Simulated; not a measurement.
# K2Li2C: from a guess to a relaxed structure, part 3 of 3

The task: take a trial cell of K2Li2C to zero force and stress.

DFT PBE, scalar-relativistic, plane waves, PAW. The steps go on from the part before.

**5. Final relaxation**

The end of the coarse run is made exact in the group found at a tolerance of 0.06 Å and reduced to its primitive cell.

Input file input.yaml:

```yaml
crystal:
  lattice:
    - [2.2498801803, -6.9755256965, 0.0]
    - [2.2498801803, 6.9755256965, 0.0]
    - [0.0, 0.0, 4.6330284827]
  atoms:
    - { symbol: K, position: [0.6083028224, 0.3916971776, 0.5] }
    - { symbol: K, position: [0.3916971776, 0.6083028224, 0.5] }
    - { symbol: Li, position: [0.8525303946, 0.1474696054, 0.0] }
    - { symbol: Li, position: [0.1474696054, 0.8525303946, 0.0] }
    - { symbol: C, position: [0.0, 0.0, 0.0], spin: 0.91 }
basis:
  ecutwfc: 420
kpoints:
  mp_grid: { grid: [10, 10, 8] }
hamiltonian:
  xc: pbe
scf:
  occupations: { method: gaussian, width: 0.1 }
output:
  forces: true
  stress: true
  eigenvalues: true
  populations: true
  write_density: true
  write_potential: true
  elf: true
  volumetric_format: npy
magnetization:
  spin_polarized: true
relax:
  adjacent_minimum: "off"
  f_tol: 0.01
  max_steps: 80
  cell: { stress_tol: 0.05 }
```

On the command line:

```sh
$ dft run input.yaml --threads 1 --pin off --max-ram 2560MiB --backend cpu --events-out ev --progress --plain --runs-dir out
```

Standard output:

```text
Warning: RAYON_NUM_THREADS=1 ignored (pool sized by the plan → 1); use --threads N
Engine: dft, aarch64-unknown-linux-gnu
Pseudopotentials: kind: paw
Pseudopotential: K, paw, valence charge 9, recommended cutoff 420 eV (normal), K.paw
Pseudopotential: Li, paw, valence charge 3, recommended cutoff 420 eV (normal), Li.paw
Pseudopotential: C, paw, valence charge 4, recommended cutoff 420 eV (normal), C.paw
Functional definition: PBE
  parameter kappa = 0.804
  parameter beta = 0.06672455060314922
  exchange = pbe_x(kappa = kappa, mu = beta*pi^2/3)
  correlation = pbe_c(beta = beta)
Crystal: 5 atoms, lattice volume = 145.422 Å³
Basis set: ecut = 420 eV, 2843 PW (Γ), exchange–correlation on 100×100×64 points (8 copies of the dense FFT grid, shifted against one another)
Bands: 20, of which v1, the nominal top of the filled ones, is band 14 counted from 1 (13 counted from 0)
Symmetry: 8 space group operations
Space group: Cmmm (ITA 65), of the structure as read, at distance tolerance 5.3e-5 Å
Magnetic group: BNS 65.481 (UNI 579), of the structure as read, at distance tolerance 5.3e-5 Å
k-points: 155 of 800
Non-local potential: K, projectors of the file, l = 0: 3, l = 1: 2, l = 2: 2
Non-local potential: Li, projectors of the file, l = 0: 3, l = 1: 2, l = 2: 1
Non-local potential: C, projectors of the file, l = 0: 2, l = 1: 2, l = 2: 1
PAW form: soft (Blöchl's): semilocal exchange-correlation on the pseudo side does not see the compensation charge
PAW one-centre angular grid: K, 110 points (default); XC on 64 Gauss nodes
PAW one-centre angular grid: Li, 110 points (default); XC on 64 Gauss nodes
PAW one-centre angular grid: C, 110 points (default); XC on 64 Gauss nodes
Initial density: superposition of atomic densities (chi_scale 0.1, normalization cell, long waves kept (reshape's long-wave potential 0.11 eV rms))
Starting moments: Σ|m| = 0.91 μB on 1 of 5 sites
Initial wavefunctions: pseudopotential atomic-orbital guess
Functional: x = pbe(κ = 0.804, μ = 0.2195149727645171), c = pbe(β = 0.06672455060314922)
SCF iter   1: F=—  HF=-3731.595508 eV  |F-HF|=—  |Δ(HF+E_count)|=         —  Δρ=1.35e-2 (↑1.14e-2 ↓1.35e-2)  dr2=1.71e0  dr2_m=2.60e-2  M=1.227 μB ∫|m|=1.242 μB  β_m=1.00  ethr=3.10e-3  ⟨swp⟩=6.7  Hψ=32897  notcnv=0
preconditioner: auto → Kerker (q_TF=auto, 2.073 Å⁻¹)  [metal: Δε(μ)=0.010 eV  Ē_g=4.460 eV  σ=0.100 eV  W_gap=0.05  n_scr=26 (ndim 8)  ℏωp=8.1 eV  f_vac=0.000  D(μ)=3.32/eV (n_scr^D=26)]
spin=Collinear: Kerker preconditioning applied to the charge; magnetization (m = ρ↑ − ρ↓) channel mixes plain (no charge-response kernel on spin).
SCF iter   2: F=—  HF=-3731.474931 eV  |F-HF|=—  |Δ(HF+E_count)|=   1.21e-1  Δρ=8.90e-3 (↑8.82e-3 ↓8.90e-3)  dr2=5.84e-1  dr2_m=9.16e-3  M=1.484 μB ∫|m|=1.493 μB  β_m=1.00  ethr=3.10e-3  ⟨swp⟩=1.6  Hψ=9198  notcnv=0  defer=169
SCF iter   3: F=—  HF=-3731.409773 eV  |F-HF|=—  |Δ(HF+E_count)|=   6.52e-2  Δρ=4.71e-3 (↑4.46e-3 ↓4.71e-3)  dr2=1.20e-1  dr2_m=6.43e-3  M=1.677 μB ∫|m|=1.689 μB  β_m=1.00  ethr=2.09e-3  ⟨swp⟩=1.9  Hψ=7021  notcnv=0  defer=336
SCF iter   4: F=—  HF=-3731.409127 eV  |F-HF|=—  |Δ(HF+E_count)|=   6.46e-4  Δρ=2.20e-3 (↑1.93e-3 ↓2.20e-3)  dr2=2.50e-2  dr2_m=2.80e-3  M=1.728 μB ∫|m|=1.755 μB  β_m=1.00  ethr=4.30e-4  ⟨swp⟩=2.1  Hψ=9575  notcnv=0  defer=404
SCF iter   5: F=—  HF=-3731.415281 eV  |F-HF|=—  |Δ(HF+E_count)|=   6.15e-3  Δρ=1.55e-3 (↑1.55e-3 ↓1.20e-3)  dr2=1.25e-2  dr2_m=8.12e-4  M=1.730 μB ∫|m|=1.771 μB  β_m=1.00  ethr=8.94e-5  ⟨swp⟩=1.6  Hψ=6830  notcnv=0  defer=394
SCF iter   6: F=—  HF=-3731.416112 eV  |F-HF|=—  |Δ(HF+E_count)|=   8.31e-4  Δρ=7.18e-4 (↑7.18e-4 ↓5.03e-4)  dr2=1.90e-3  dr2_m=1.01e-4  M=1.722 μB ∫|m|=1.771 μB  β_m=0.30  ethr=4.46e-5  ⟨swp⟩=2.5  Hψ=8522  notcnv=0  defer=394
Mixer restart at iter 6: flushing history
spin-set hold released at iteration 6 (site moments contracting): the magnetisation degrees of freedom join the quasi-Newton model from the next iteration; the mixer history was flushed
SCF iter   7: F=—  HF=-3731.417436 eV  |F-HF|=—  |Δ(HF+E_count)|=   1.32e-3  Δρ=5.28e-4 (↑5.28e-4 ↓3.88e-4)  dr2=1.28e-3  dr2_m=8.97e-5  M=1.722 μB ∫|m|=1.773 μB  β_m=0.65  ethr=6.79e-6  ⟨swp⟩=1.0  Hψ=5995  notcnv=0  defer=392
SCF iter   8: F=—  HF=-3731.418905 eV  |F-HF|=—  |Δ(HF+E_count)|=   1.47e-3  Δρ=1.90e-4 (↑1.55e-4 ↓1.90e-4)  dr2=2.21e-4  dr2_m=2.19e-5  M=1.720 μB ∫|m|=1.777 μB  β_m=0.82  ethr=4.56e-6  ⟨swp⟩=2.0  Hψ=7177  notcnv=0  defer=391
SCF iter   9: F=—  HF=-3731.418956 eV  |F-HF|=—  |Δ(HF+E_count)|=   5.03e-5  Δρ=1.70e-4 (↑8.24e-5 ↓1.70e-4)  dr2=1.62e-4  dr2_m=8.26e-6  M=1.720 μB ∫|m|=1.779 μB  β_m=0.81  ethr=7.89e-7  ⟨swp⟩=2.0  Hψ=7182  notcnv=0  defer=387
SCF iter  10: F=—  HF=-3731.418963 eV  |F-HF|=—  |Δ(HF+E_count)|=   6.92e-6  Δρ=3.18e-5 (↑1.41e-5 ↓3.18e-5)  dr2=5.75e-6  dr2_m=4.50e-7  M=1.717 μB ∫|m|=1.779 μB  β_m=0.91  ethr=5.77e-7  ⟨swp⟩=2.0  Hψ=7048  notcnv=0  defer=387
SCF iter  11: F=—  HF=-3731.418980 eV  |F-HF|=—  |Δ(HF+E_count)|=   1.77e-5  Δρ=1.41e-5 (↑8.31e-6 ↓1.41e-5)  dr2=2.56e-6  dr2_m=7.04e-8  M=1.718 μB ∫|m|=1.778 μB  β_m=0.95  ethr=2.05e-8  ⟨swp⟩=2.0  Hψ=10498  notcnv=0  defer=391
SCF iter  12: F=—  HF=-3731.418980 eV  |F-HF|=—  |Δ(HF+E_count)|=   1.32e-8  Δρ=6.52e-6 (↑6.42e-6 ↓6.52e-6)  dr2=1.22e-7  dr2_m=3.78e-8  M=1.718 μB ∫|m|=1.779 μB  β_m=0.98  ethr=9.15e-9  ⟨swp⟩=2.0  Hψ=7034  notcnv=0  defer=391
SCF iter  13: F=—  HF=-3731.418980 eV  |F-HF|=—  |Δ(HF+E_count)|=   1.11e-7  Δρ=2.78e-6 (↑1.78e-6 ↓2.78e-6)  dr2=3.11e-8  dr2_m=4.65e-9  M=1.718 μB ∫|m|=1.779 μB  β_m=0.99  ethr=3.57e-10  ⟨swp⟩=13.1  Hψ=37256  notcnv=0
iter 14 did not close the SCF: its close was put off until two iterations running show no level that it waits for move by more than its bar (scf_convergence_deferred on its scf_iter line)
SCF iter  14: F=-3731.418980 eV  HF=-3731.418980 eV  |F-HF|=9.55e-12  |Δ(HF+E_count)|=   1.29e-8  Δρ=6.18e-7 (↑6.18e-7 ↓5.80e-7)  dr2=3.57e-9  dr2_m=8.33e-11  M=1.718 μB ∫|m|=1.779 μB  β_m=0.99  ethr=1.11e-10  ⟨swp⟩=6.3  Hψ=26443  notcnv=0
SCF iter  15: F=-3731.418980 eV  HF=-3731.418980 eV  |F-HF|=5.91e-11  |Δ(HF+E_count)|=   1.24e-9  Δρ=1.93e-7 (↑1.82e-7 ↓1.93e-7)  dr2=3.85e-10  dr2_m=2.80e-12  M=1.718 μB ∫|m|=1.779 μB  ethr=1.28e-11  ⟨swp⟩=4.0  Hψ=27754  notcnv=0
the search or the solves at the SCF's close seem to have found levels that the self-consistency loop had missed (the run counts 1). By its estimate they hold under 1e-12 electrons; where the run keeps them, the occupations were computed again with them
SCF 1 converged in 15 iterations: F = -3731.418980 eV  dr2 = 3.85e-10
relax step   1: F+E_penalty+E_count = -3731.41898044 eV  Δ(F+E_penalty+E_count) = +0.000e0 eV  max|allowed force component| = 1.679e-2 eV/Å  Δτ_max = 0.0000 Å  P = +0.061 GPa  Ω = 145.422 Å³  (15 SCF iters, dr2 threshold 1.00e-7 eV, accepted)
[... 14 lines left out ...]
relax step   2: F+E_penalty+E_count = -3731.41910155 eV  Δ(F+E_penalty+E_count) = -1.211e-4 eV  max|allowed force component| = 3.246e-3 eV/Å  Δτ_max = 0.0047 Å  P = +0.038 GPa  Ω = 145.620 Å³  energy of the carried Pulay correction = -4.242e-5 eV  (6 SCF iters, dr2 threshold 2.92e-8 eV, accepted)
[... 12 lines left out ...]
relax step   3: F+E_penalty+E_count = -3731.41914149 eV  Δ(F+E_penalty+E_count) = -3.994e-5 eV  max|allowed force component| = 3.250e-3 eV/Å  Δτ_max = 0.0000 Å  P = +0.039 GPa  Ω = 145.620 Å³  stress off target by 5.19e-2 GPa  SCF on the basis re-selected at this cell (its energy is not comparable with the rows above)  (6 SCF iters)
[... 13 lines left out ...]
relax step   4: F+E_penalty+E_count = -3731.41908834 eV  Δ(F+E_penalty+E_count) = +5.315e-5 eV  max|allowed force component| = 1.213e-3 eV/Å  Δτ_max = 0.0012 Å  P = -0.001 GPa  Ω = 146.156 Å³  energy of the carried Pulay correction = -1.161e-4 eV  (6 SCF iters, dr2 threshold 6.74e-9 eV, accepted)
[... 10 lines left out ...]
relax step   5: F+E_penalty+E_count = -3731.41920539 eV  Δ(F+E_penalty+E_count) = -1.170e-4 eV  max|allowed force component| = 1.205e-3 eV/Å  Δτ_max = 0.0000 Å  P = -0.001 GPa  Ω = 146.156 Å³  stress off target by 1.01e-2 GPa  SCF on the basis re-selected at this cell (its energy is not comparable with the rows above)  (5 SCF iters)
basis re-selected at this cell: Δ(F+E_penalty+E_count) = -1.170e-4 eV, ΔP = +0.001 GPa vs the last step (what re-selecting the basis moved, of the pressure what is left beyond the Pulay correction that the steps carried, after the strain that the cell walked since its last selection, with what the two solves' SCF thresholds leave and, on support functions, any second-order correction that the steps lacked; it is no measure of the basis error at this ecutwfc). This SCF's stress stands 1.01e-2 GPa from its target on what of the cell is left free (relax.cell.stress_tol is 5.00e-2 GPa) and its largest allowed force component is 1.20e-3 eV/Å (relax.f_tol is 1.00e-2 eV/Å): within both
SCF converged after 5 iterations
Magnetization: 1.7200 μB (14.8600 up, 13.1400 down)
Absolute magnetization: 1.7827 μB (∫|ρ↑−ρ↓|, with the PAW one-centre terms)
Spin contamination: 0.0703 ħ² per cell (⟨S²⟩ above its minimum at these occupations)
Per-site moments (μB) at R_I (Å): [(0.010019204715557978, 1.2525232597922062), (0.010019204715557927, 1.2525232597922062), (0.01697814242253141, 0.8499790719299285), (0.016978142422531366, 0.8499790719299288), (0.8266663236970287, 0.8499790719299285)]
Free energy (F): -3731.419205 eV
Harris-Foulkes:  -3731.419205 eV  (|F-HF|=4.55e-13)
Internal energy: -3731.409655 eV  (E = F + TS)
E sigma→0 (E₀):  -3731.414430 eV
Entropy (-TS):   -0.009550 eV (-1.910 meV/atom)
Fermi energy:    2.639782 eV
--- Per-component energies (eV) ---
  E_band       = -438.193294
  E_kinetic    = 629.828207
  E_local      = -1756.950603  (includes V_loc(G=0)·N_el)
  E_nonlocal   = -12.986117
  E_hartree    = 600.378181
  E_xc         = -335.100270
  E_vxc        = -410.597452  (∫ρ·V_xc dr)
  E_paw        = -1703.774821  (= ΣΔE_a)
  E_vpaw       = -88.243746  (= ΣTr[D̂ρ^β])
  E_aug_tail   = 0.000021  (compensation charges beyond the density's cutoff)
  E_ewald      = -1152.804252
  E_smearing   = -0.009550  (= −TS)
  E_closure    = -0.000000  (closes the sum)
  Σ components = -3731.419205   (vs F -3731.419205, Δ=0.00e0)
--- Forces (eV/Å), atoms counted from 1 ---
  atom   1  K      0.00000000    -0.00022163     0.00000000
  atom   2  K      0.00000000     0.00022163    -0.00000000
  atom   3  Li     0.00000000    -0.00120475     0.00000000
  atom   4  Li    -0.00000000     0.00120475    -0.00000000
  atom   5  C     -0.00000000     0.00000000     0.00000000
  max |Σ_I F_I| component: 7.89e-31 eV/Å
--- Stress (GPa, compression-positive) ---
        0.002611       0.000000       0.000000
        0.000000      -0.010052      -0.000000
        0.000000      -0.000000       0.005068
  P = ⅓ Tr σ = -0.0008 GPa (-0.008 kbar)
--- Band table (eV; the first three rows and the last of 310) ---
  k-point 0 ↑: bands = ["-43.6914", "-43.6906", "-28.8764", "-28.7718", "-12.7683", "-12.3178", "-12.3112", "-12.2306", "-12.2078", "-12.0447", "-6.1984", "0.7407", "1.0841", "2.1225", "2.2066", "5.3176", "5.3629", "5.7766", "5.9742", "6.2372"]
  k-point 1 ↑: bands = ["-43.6914", "-43.6906", "-28.8762", "-28.7716", "-12.7671", "-12.3194", "-12.3170", "-12.2299", "-12.2136", "-12.0443", "-6.1811", "0.7726", "1.1392", "2.0100", "2.1978", "4.9306", "5.2423", "5.8696", "6.2259", "6.2835"]
  k-point 2 ↑: bands = ["-43.6914", "-43.6906", "-28.8756", "-28.7711", "-12.7641", "-12.3388", "-12.3150", "-12.2284", "-12.2274", "-12.0434", "-6.1389", "0.8096", "1.2817", "1.8616", "2.1760", "4.2292", "4.9165", "6.0882", "6.1883", "6.5472"]
  k-point 154 ↓: bands = ["-43.6793", "-43.6787", "-28.8643", "-28.7636", "-12.7188", "-12.3503", "-12.3180", "-12.2495", "-12.2138", "-12.0759", "-4.4211", "1.8640", "1.9045", "2.4661", "3.0259", "3.6659", "5.9924", "6.0941", "7.0601", "7.1469"]
--- Relaxed structure (3 steps of the walk, 3 accepted, 2 SCFs on fresh bases) ---
  F+E_penalty+E_count = -3731.41920539 eV   max|allowed force component| = 1.205e-3 eV/Å   (the final SCF, on the basis selected at the relaxed cell)
  cell:  # Å, volume = 146.1560 Å³
    - [2.2531316212702137, -6.984037057620331, -4.76673022384657e-19]
    - [2.2531316212702137, 6.984037057620331, -4.766730223846549e-19]
    - [-9.81581023282907e-19, 6.787164066742107e-34, 4.644015598478435]
  atoms:
    - { symbol: K, position: [0.608691434434244, 0.391308565565756, 0.5] }
    - { symbol: K, position: [0.391308565565756, 0.608691434434244, 0.5] }
    - { symbol: Li, position: [0.8524810715571411, 0.1475189284428589, 7.222237291452134e-35] }
    - { symbol: Li, position: [0.1475189284428589, 0.8524810715571411, -7.222237291452134e-35] }
    - { symbol: C, position: [1.243435657363592e-20, -1.2434356573635716e-20, 2.078478420301938e-36] }
--- Löwdin populations: 5 sites ---
  site symbol       q [e]    m [muB]
     0      K      8.5443    -0.0284
     1      K      8.5443    -0.0284
     2     Li      2.6469     0.0105
     3     Li      2.6469     0.0105
     4      C      5.2373     1.6646
  spilling = 0.013585 (of n_electrons = 28.000000)
```

It took 3.8 min on 1 thread of Arm Neoverse V2, shared host; peak memory 0.93 GiB.

The steps of the relaxation:

| step | E - E(step 1) (eV/cell) | largest force component (eV/Å) | pressure (GPa) | volume (Å³) |
| --- | --- | --- | --- | --- |
| 1 | 0.0000 | 0.0168 | 0.06 | 145.42 |
| 2 | -0.0001 | 0.0032 | 0.04 | 145.62 |
| 3 | -0.0002 | 0.0032 | 0.04 | 145.62 |
| 4 | -0.0001 | 0.0012 | 0.00 | 146.16 |
| 5 | -0.0002 | 0.0012 | 0.00 | 146.16 |

Step 1 is the start. Steps 3, 5 each repeat the geometry before them on a plane-wave basis chosen anew, so the energy can jump there without any move.

Lengths and angles in the start's conventional setting:

|  | before | after | change |
| --- | --- | --- | --- |
| a (Å) | 4.500 | 4.506 | +0.1 % |
| b (Å) | 13.951 | 13.968 | +0.1 % |
| c (Å) | 4.633 | 4.644 | +0.2 % |
| volume (Å³/atom) | 29.08 | 29.23 | +0.5 % |
| shortest distance (Å) | 2.057 | 2.061 | +0.2 % |
| space group (0.01 Å) | Cmmm | Cmmm | same |

Forces and stress were held to the start's 8 operations: a distortion of lower symmetry was not tested.

Per atom:

```csv
atom,moment in the atom's sphere (μB),Löwdin electrons
K1,0.01,8.54
K2,0.01,8.54
Li3,0.02,2.65
Li4,0.02,2.65
C5,0.83,5.24
```

The Löwdin counts miss 0.38 of the 28 electrons, which the atomic orbitals do not span, so they are no charges.

Axes a, b and c in the maps are those of this run's conventional cell (a, b, c = 4.506, 13.968, 4.644 Å).

Density in a lattice plane of the grid's cell (edges 13.97 and 4.64 Å, at 0.000 of the third edge), which holds K and Li and C.

Ten even steps from ' ' (0.02 e/Å³) to '@' (5.43 e/Å³):
```
..                                              
                  ::..      ..::                
                ::####..  ..####::              
                  ::..      ..::                
..                                              
::::  ##@@                              @@##  ::
```
Columns run along the first of these edges and rows up along the second, over one cell in 24 and 6 even steps from the bottom left corner. Atoms in the plane (fractional): K at (0.39, 0.50), K at (0.61, 0.50), Li at (0.15, 1.00), Li at (0.85, 0.00), C at (0.00, 0.00).

ELF in the same plane.

Ten even steps from ' ' (0.00) to '@' (1.00):
```
##%%**    ..##==                  ==##..    **%%
------::--++--  ==%%%%--  --%%%%==  --++--::----
    ....::--..  %%**##%%  %%##**%%  ..--::....  
------::--++--  ==%%%%--  --%%%%==  --++--::----
##%%**    ..##==                  ==##..    **%%
  %%++%%@@  ####==..          ..==####  @@%%++%%
```
Columns run along the first of these edges and rows up along the second, over one cell in 24 and 6 even steps from the bottom left corner. Atoms in the plane (fractional): K at (0.39, 0.50), K at (0.61, 0.50), Li at (0.15, 1.00), Li at (0.85, 0.00), C at (0.00, 0.00).

Both are smooth fields of the valence electrons: close to the nuclei they are not physical.

Spin density (up less down) in a lattice plane of the grid's cell (edges 13.97 and 4.64 Å, at 0.000 of the third edge), which holds K and Li and C.

Values in e/Å³, 6 rows by 12 columns:
```
0.21 0.02 0.00 0.01 0.00 0.00 0.00 0.00 0.00 0.01 0.00 0.02
0.02 0.00 0.00 0.00 0.00 0.00 0.00 0.00 0.00 0.00 0.00 0.00
0.00 0.00 0.00 0.00 0.00 0.00 0.00 0.00 0.00 0.00 0.00 0.00
0.02 0.00 0.00 0.00 0.00 0.00 0.00 0.00 0.00 0.00 0.00 0.00
0.21 0.02 0.00 0.01 0.00 0.00 0.00 0.00 0.00 0.01 0.00 0.02
0.65 0.03 0.01 0.01 0.00 0.00 0.01 0.00 0.00 0.01 0.01 0.03
```
Columns run along the first of these edges and rows up along the second, over one cell in 12 and 6 even steps from the bottom left corner. Atoms in the plane (fractional): K at (0.39, 0.50), K at (0.61, 0.50), Li at (0.15, 1.00), Li at (0.85, 0.00), C at (0.00, 0.00).

The highest ELF values outside the cores: 0.91 on the C–Li line, 0.8 Å from C; 0.86 between the atoms, 1.8 Å from Li; 0.84 beside Li, off the lines to its neighbours, 1.6 Å from Li.

**6. The same system, input altered**

Input file input.yaml:

```yaml
crystal:
  lattice:
    - [2.2531316213, -6.9840370576, 0.0]
    - [2.2531316213, 6.9840370576, 0.0]
    - [0.0, 0.0, 4.6440155985]
  atoms:
    - { symbol: Xx, position: [0.6086914344, 0.3913085656, 0.5] }
    - { symbol: K, position: [0.3913085656, 0.6086914344, 0.5] }
    - { symbol: Li, position: [0.8524810716, 0.1475189284, 0.0] }
    - { symbol: Li, position: [0.1475189284, 0.8524810716, 0.0] }
    - { symbol: C, position: [0.0, 0.0, 0.0], spin: 0.91 }
basis:
  ecutwfc: 420
kpoints:
  mp_grid: { grid: [10, 10, 8] }
hamiltonian:
  xc: pbe
scf:
  occupations: { method: gaussian, width: 0.1 }
  max_iter: 60
output:
  forces: true
  eigenvalues: true
  stress: true
magnetization:
  spin_polarized: true
```

On the command line:

```sh
$ dft run input.yaml --threads 1 --pin off --max-ram 2560MiB --backend cpu --events-out ev --progress --plain --runs-dir out
```

Standard output:

```text
Error: YAML parse error: error: line 7 column 17: `Xx` is not an element symbol (H … Og, case-exact)
 --> <input>:7:17
  |
5 |     - [0.0, 0.0, 4.6440155985]
6 |   atoms:
7 |     - { symbol: Xx, position: [0.6086914344, 0.3913085656, 0.5] }
  |                 ^ `Xx` is not an element symbol (H … Og, case-exact)
8 |     - { symbol: K, position: [0.3913085656, 0.6086914344, 0.5] }
9 |     - { symbol: Li, position: [0.8524810716, 0.1475189284, 0.0] }
  |
```

Run time: 0.02 s. Hardware: 1 thread of Arm Neoverse V2, shared host; peak memory 0.02 GiB.

**7. Why it ended so**

Nothing was computed: the input was turned down at the start. The line that matters: «line 7 column 17: `Xx` is not an element symbol (H … Og, case-exact)»

An atom's symbol is no element symbol as the program reads them.

What to do: mend the symbol.

**8. Summary of results**

The summary covers parts 1 to 3. Changes of volume or cell count from the first structure of part 1.

| quantity | value |
| --- | --- |
| symmetry at the end (tolerance 0.05 Å) | space group Cmmm (No. 65) |
| conventional cell | a = 4.506 Å, b = 13.968 Å, c = 4.644 Å, α = 90.00°, β = 90.00°, γ = 90.00° |
| volume | 29.23 Å³/atom |
| energy over the elements | +0.89 eV/atom |
| gap on the mesh | none (metal) |
| total moment | 1.72 μB/cell |

In words: The space group Cmmm (No. 65) is kept, and the volume per atom grows by 56.9 % from the first guess. With a positive formation energy it can't be a ground state. No finished test with a distortion of lower symmetry is shown, so the end may be a saddle point. Other magnetic orders were not searched.
